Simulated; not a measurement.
**BCl: from a guess to a relaxed structure**

Aim: relax a trial structure of BCl and see where it ends.

Computed with an electronic-structure code (DFT PBE, scalar-relativistic, plane waves, PAW, unless a step's input says otherwise).

1 further run of the same task is left out (it didn't finish).

### Step 1. The starting structure

The structure is cubic, space group F-43m (No. 216). Conventional cell: a = 4.905 Å, b = 4.905 Å, c = 4.905 Å, α = 90.00°, β = 90.00°, γ = 90.00°. Around B (site symmetry -43m) lie 4 Cl at 2.12 Å. Cl (site symmetry -43m) has 4 B at 2.12 Å as nearest neighbours.

Structure file:

```cif
data_structure
_symmetry_space_group_name_H-M 'F-43m'
_symmetry_Int_Tables_number 216
_cell_length_a 4.9052
_cell_length_b 4.9052
_cell_length_c 4.9052
_cell_angle_alpha 90.000
_cell_angle_beta 90.000
_cell_angle_gamma 90.000
_cell_volume 118.02
loop_
_atom_site_label
_atom_site_type_symbol
_atom_site_symmetry_multiplicity
_atom_site_Wyckoff_symbol
_atom_site_fract_x
_atom_site_fract_y
_atom_site_fract_z
_atom_site_occupancy
B1 B 4 a 0.00000 0.00000 0.00000 1
Cl1 Cl 4 c 0.25000 0.25000 0.25000 1
```

A structure generator made this guess: species swapped into a database cell of BN (F-43m, No. 216), with Cl on the N sites. Its size is a rough estimate.

### Step 2. The guess as it stands, on a coarse mesh

input.yaml reads:

```yaml
crystal:
  lattice:
    - [0.0, 2.45258846, 2.45258846]
    - [2.45258846, 0.0, 2.45258846]
    - [2.45258846, 2.45258846, 0.0]
  atoms:
    - { symbol: B, position: [0.0, 0.0, 0.0] }
    - { symbol: Cl, position: [0.75, 0.75, 0.75] }
basis:
  ecutwfc: 420
kpoints:
  mp_grid: { grid: [6, 6, 6] }
hamiltonian:
  xc: pbe
scf:
  occupations: { method: gaussian, width: 0.1 }
  lower_state_search: "off"
output:
  forces: true
  stress: true
  eigenvalues: true
```

Command:

```bash
dft run input.yaml --threads 1 --pin off --max-ram 2560MiB --backend cpu --events-out ev --progress --plain --runs-dir out
```

Standard output, shortened:

```text
Warning: RAYON_NUM_THREADS=1 ignored (pool sized by the plan → 1); use --threads N
[...]
Pseudopotentials: kind: paw
Pseudopotential: B, paw, valence charge 3, recommended cutoff 420 eV (normal), B.paw
Pseudopotential: Cl, paw, valence charge 7, recommended cutoff 420 eV (normal), Cl.paw
Functional definition: PBE
[...]
Crystal: 2 atoms, lattice volume = 29.506 Å³
Basis set: ecut = 420 eV, 561 PW (Γ), exchange–correlation on 48×48×48 points (8 copies of the dense FFT grid, shifted against one another)
Bands: 9, of which v1, the nominal top of the filled ones, is band 5 counted from 1 (4 counted from 0)
Symmetry: 24 space group operations
Space group: F-43m (ITA 216), of the structure as read, at distance tolerance 3.1e-5 Å
[...]
SCF converged after 6 iterations
Free energy (F): -1231.044291 eV
[...]
E sigma→0 (E₀):  -1231.039726 eV
Entropy (-TS):   -0.009130 eV (-4.565 meV/atom)
Fermi energy:    8.377970 eV
[...]
--- Forces (eV/Å), atoms counted from 1 ---
  atom   1  B      0.00000000     0.00000000     0.00000000
  atom   2  Cl    -0.00000000    -0.00000000    -0.00000000
[...]
--- Stress (GPa, compression-positive) ---
       21.131450      -0.000000      -0.000000
       -0.000000      21.131450       0.000000
       -0.000000       0.000000      21.131450
  P = ⅓ Tr σ = 21.1314 GPa (211.314 kbar)
--- Band table (eV; the first three rows and the last of 16) ---
  k-point 0: bands = ["-11.9064", "2.3129", "2.3129", "2.3129", "5.2724", "8.5882", "8.5882", "8.5882", "16.2287"]
[...]
```

Wall time 0.9 s (1 thread of Intel Xeon at 2.70GHz, shared host); peak memory 0.28 GiB.

Read-out: pressure 21.1 GPa, largest force 0.00 eV/Å, gap on this mesh none (metal). A guess like this is first relaxed loosely on the coarse mesh.

(Part 1 of 3 ends here.)
